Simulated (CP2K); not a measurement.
# C2H6BN (SMILES [BH3-][N+]#CC) at GFN0-xTB

Aim: the energy change on altering one bond length of C2H6BN at GFN0-xTB, from 2 runs. 

Program for the calculation: CP2K 2026.2.

6 further runs of the same task are left out: 1 that didn't finish, 5 set aside as unsound or not needed.

## (1) Starting point

C2H6BN: 10 atoms, total charge 0, spin state singlet. SMILES: `[BH3-][N+]#CC`. Geometry: relaxed at GFN2-xTB.

Bond lengths: B1–N2 1.465 Å, N2–C3 1.150 Å, C3–C4 1.433 Å, B1–H5 1.193 Å, B1–H6 1.193 Å, B1–H7 1.193 Å, C4–H8 1.090 Å, C4–H9 1.090 Å, C4–H10 1.090 Å. Some angles: B1–N2–C3 179.7°, N2–C3–C4 179.8°, N2–B1–H5 105.7°, N2–B1–H6 105.8°, N2–B1–H7 105.7°, C3–C4–H8 109.8°, C3–C4–H9 109.9°, C3–C4–H10 109.8°, H5–B1–H6 113.0°, H5–B1–H7 113.0°.

## (2) Energy and gradient at GFN0-xTB

File molecule.inp:

```
&FORCE_EVAL
   METHOD QS
   &DFT
      &QS
         METHOD XTB
         EPS_DEFAULT 1.0E-10
         &XTB
            GFN_TYPE 0
            CHECK_ATOMIC_CHARGES F
         &END
      &END
      &POISSON
         PERIODIC NONE
         POISSON_SOLVER ANALYTIC
      &END
      &SCF
         SCF_GUESS ATOMIC
         EPS_SCF 1.0E-07
         MAX_SCF 150
         ADDED_MOS 2
         &DIAGONALIZATION
            ALGORITHM STANDARD
         &END
         &MIXING
            METHOD DIRECT_P_MIXING
            ALPHA 0.4
         &END
         &SMEAR ON
            METHOD FERMI_DIRAC
            ELECTRONIC_TEMPERATURE [K] 300
         &END
      &END
      &PRINT
         &MOMENTS
            PERIODIC F
            REFERENCE COM
            MAX_MOMENT 1
         &END
         &MO ON
            ENERGIES T
            OCCUPATION_NUMBERS T
            NDIGITS 6
            &EACH
               QS_SCF 0
            &END
            ADD_LAST NUMERIC
         &END
         &HIRSHFELD OFF
         &END
      &END
   &END
   &SUBSYS
      &CELL
         ABC 13.8 14.2 14.2
         PERIODIC NONE
      &END
      &COORD
         B     -1.035090     1.281960    -1.204710
         N     -0.293360     0.363360    -0.338110
         C      0.291300    -0.360040     0.338250
         C      1.017370    -1.260330     1.184790
         H     -1.603200     0.591710    -1.994650
         H     -1.778180     1.877110    -0.485980
         H     -0.213070     1.984950    -1.707670
         H      1.992620    -1.473380     0.746610
         H      1.158340    -0.812200     2.168710
         H      0.463270    -2.193140     1.292770
      &END
      &TOPOLOGY
         &CENTER_COORDINATES
         &END
      &END
   &END
   &PRINT
      &FORCES ON
      &END
   &END
&END

&GLOBAL
   PROJECT_NAME molecule
   RUN_TYPE ENERGY_FORCE
   PRINT_LEVEL MEDIUM
&END
```

Run with:

```console
$ OMP_NUM_THREADS=1 cp2k.psmp -i molecule.inp > molecule.out 2>&1
```

The program printed:

```text
CP2K| version string:                                       CP2K version 2026.2
[...]
 GLOBAL| Method name                                                        CP2K
[...]
 GLOBAL| Run type                                                   ENERGY_FORCE
[...]
                             - Atoms:                                         10
[...]
                             - Spherical basis functions:                     28
[...]
 Number of electrons:                                                         22
[...]
  Fermi energy:                                                -0.26746068837459
[...]
 TB_DIPOLE| Moment [Debye]          4.80151980      -5.94843253       5.59101889
 TB_DIPOLE| Derivative [a.u.]       0.00000000       0.00000000       0.00000000
[...]
 ENERGY| Total FORCE_EVAL ( QS ) energy [hartree]            -11.860487049677934
 FORCES| Atomic forces [hartree/bohr]
 FORCES|   Atom     x               y               z               |f|
 FORCES|      1 -6.14814020E-04  8.55806814E-04 -8.35905611E-04   1.34504267E-03
 FORCES|      2  1.86623713E-02 -2.31148540E-02  2.16654274E-02   3.67691627E-02
 FORCES|      3 -6.77229504E-03  8.37281792E-03 -7.49833871E-03   1.31222385E-02
 FORCES|      4  1.76952081E-04 -3.01268148E-04  9.37294061E-05   3.61745404E-04
 FORCES|      5 -4.55325883E-03  1.59881023E-03 -5.59863854E-03   7.39142163E-03
 FORCES|      6 -5.02210715E-03  5.15309646E-03 -1.23476084E-03   7.30072584E-03
 FORCES|      7 -4.44347608E-04  5.60130013E-03 -4.85759860E-03   7.42753472E-03
 FORCES|      8 -1.11211072E-04  5.82765912E-04 -8.11852273E-04   1.00552878E-03
 FORCES|      9 -5.83364329E-04  8.80771837E-04 -3.63907686E-04   1.11736376E-03
 FORCES|     10 -7.37925320E-04  3.70752821E-04 -5.58154589E-04   9.96758736E-04
 FORCES| Sum    -1.83013327E-16 -3.11328654E-16 -3.30356402E-16
 FORCES| Total atomic force                                       4.89443317E-16
[...]
```

Run time: 1.1 s. Hardware: 1 thread of Intel Xeon Platinum 8375C at 2.90GHz (Ice Lake), shared host; peak memory 0.19 GiB.

## (3) The distorted shape, same level

File calc.inp:

```
&GLOBAL
  PROJECT calc
  RUN_TYPE ENERGY_FORCE
  PRINT_LEVEL MEDIUM
&END GLOBAL
&FORCE_EVAL
  METHOD QS
  &DFT
    &QS
      METHOD XTB
      EPS_DEFAULT 1.0E-10
      &XTB
        GFN_TYPE 0
        CHECK_ATOMIC_CHARGES F
      &END XTB
    &END QS
    &POISSON
      PERIODIC NONE
      POISSON_SOLVER ANALYTIC
    &END POISSON
    ! SCF settings
    &SCF
      SCF_GUESS ATOMIC
      EPS_SCF 1.0E-07
      MAX_SCF 150
      ADDED_MOS 2
      &DIAGONALIZATION
        ALGORITHM STANDARD
      &END DIAGONALIZATION
      &MIXING
        METHOD DIRECT_P_MIXING
        ALPHA 0.4
      &END MIXING
      &SMEAR ON
        METHOD FERMI_DIRAC
        ELECTRONIC_TEMPERATURE [K] 300
      &END SMEAR
    &END SCF
    &PRINT
      &MOMENTS
        PERIODIC F
        REFERENCE COM
        MAX_MOMENT 1
      &END MOMENTS
      &MO ON
        ENERGIES T
        OCCUPATION_NUMBERS T
        NDIGITS 6
        &EACH
          QS_SCF 0
        &END EACH
        ADD_LAST NUMERIC
      &END MO
      &HIRSHFELD OFF
      &END HIRSHFELD
    &END PRINT
  &END DFT
  ! structure
  &SUBSYS
    ! box in angstrom
    &CELL
      ABC 13.8 14.2 14.2
      PERIODIC NONE
    &END CELL
    &COORD
      B     -0.978268     1.350998    -1.125701
      N     -0.236538     0.432398    -0.259101
      C      0.348122    -0.291002     0.417259
      C      1.074192    -1.191292     1.263799
      H     -1.603200     0.591710    -1.994650
      H     -1.721358     1.946148    -0.406971
      H     -0.156248     2.053988    -1.628661
      H      2.049442    -1.404342     0.825619
      H      1.215162    -0.743162     2.247719
      H      0.520092    -2.124102     1.371779
    &END COORD
    &TOPOLOGY
      &CENTER_COORDINATES
      &END CENTER_COORDINATES
    &END TOPOLOGY
  &END SUBSYS
  &PRINT
    &FORCES ON
    &END FORCES
  &END PRINT
&END FORCE_EVAL
```

Run with:

```console
$ OMP_NUM_THREADS=1 cp2k.psmp calc.inp > calc.out
```

The program printed:

```text
CP2K| version string:                                       CP2K version 2026.2
[...]
 GLOBAL| Method name                                                        CP2K
[...]
 GLOBAL| Run type                                                   ENERGY_FORCE
[...]
                             - Atoms:                                         10
[...]
                             - Spherical basis functions:                     28
[...]
 Number of electrons:                                                         22
[...]
  Fermi energy:                                                -0.26859832348208
[...]
 TB_DIPOLE| Moment [Debye]          5.08961153      -5.70185541       5.98395235
 TB_DIPOLE| Derivative [a.u.]       0.00000000       0.00000000       0.00000000
[...]
 ENERGY| Total FORCE_EVAL ( QS ) energy [hartree]            -11.858220029495486
 FORCES| Atomic forces [hartree/bohr]
 FORCES|   Atom     x               y               z               |f|
 FORCES|      1 -6.95349014E-03 -1.00899134E-02 -9.93981425E-03   1.57783803E-02
 FORCES|      2  1.54676584E-02 -2.20711984E-02  1.76751555E-02   3.22303797E-02
 FORCES|      3 -6.59460814E-03  7.90358493E-03 -7.27083370E-03   1.26024019E-02
 FORCES|      4  1.75481224E-04 -3.36654480E-05  3.63933404E-05   1.82349932E-04
 FORCES|      5  7.42910809E-03  1.47634329E-02  1.09234160E-02   1.98108963E-02
 FORCES|      6 -6.17303651E-03  3.60337284E-03 -3.12745793E-03   7.80202978E-03
 FORCES|      7 -1.86897184E-03  4.03173636E-03 -6.53903008E-03   7.90612852E-03
 FORCES|      8 -1.11281127E-04  5.92393796E-04 -8.12100299E-04   1.01134603E-03
 FORCES|      9 -5.92102865E-04  8.66629134E-04 -3.60858336E-04   1.10988765E-03
 FORCES|     10 -7.78757100E-04  4.33627346E-04 -5.84870201E-04   1.06609964E-03
 FORCES| Sum     2.64653750E-16 -2.05185261E-16  1.63714528E-17
 FORCES| Total atomic force                                       3.35276935E-16
[...]
```

It took 1.1 s on 1 thread of Intel Xeon Platinum 8375C at 2.90GHz (Ice Lake), shared host; peak memory 0.19 GiB.

## (4) Outcome

At GFN0-xTB:

```
                                                         quantity         value
                                        first shape: total energy  -11.86049 Eh
           first shape: dipole moment (from atomic charges alone)        9.47 D
                                         first shape: HOMO energy     -12.52 eV
                                         first shape: LUMO energy      -6.36 eV
                                       first shape: HOMO–LUMO gap       6.16 eV
                                   first shape: dispersion energy  -4.70 kJ/mol
                            first shape: largest force on an atom    1.891 eV/Å
                                    distorted shape: total energy  -11.85822 Eh
       distorted shape: dipole moment (from atomic charges alone)        9.71 D
                                     distorted shape: HOMO energy     -12.52 eV
                                     distorted shape: LUMO energy      -6.41 eV
                                   distorted shape: HOMO–LUMO gap       6.11 eV
                               distorted shape: dispersion energy  -4.71 kJ/mol
                        distorted shape: largest force on an atom    1.657 eV/Å
energy change with the B1–H5 bond stretched from 1.193 to 1.312 Å      0.062 eV
```

With the B1–H5 bond stretched from 1.193 to 1.312 Å the energy rises by 0.06 eV (6.0 kJ/mol). The first shape isn't relaxed at this level, so the change isn't measured from a minimum. The largest force (first shape) is 1.89 eV/Å: the shape isn't a stationary point for this species at this level. The dipole (first shape) comes from point charges on the atoms alone, without atomic dipoles, so it is partial. The dipole (distorted shape) comes from point charges on the atoms alone, without atomic dipoles, so it is partial.
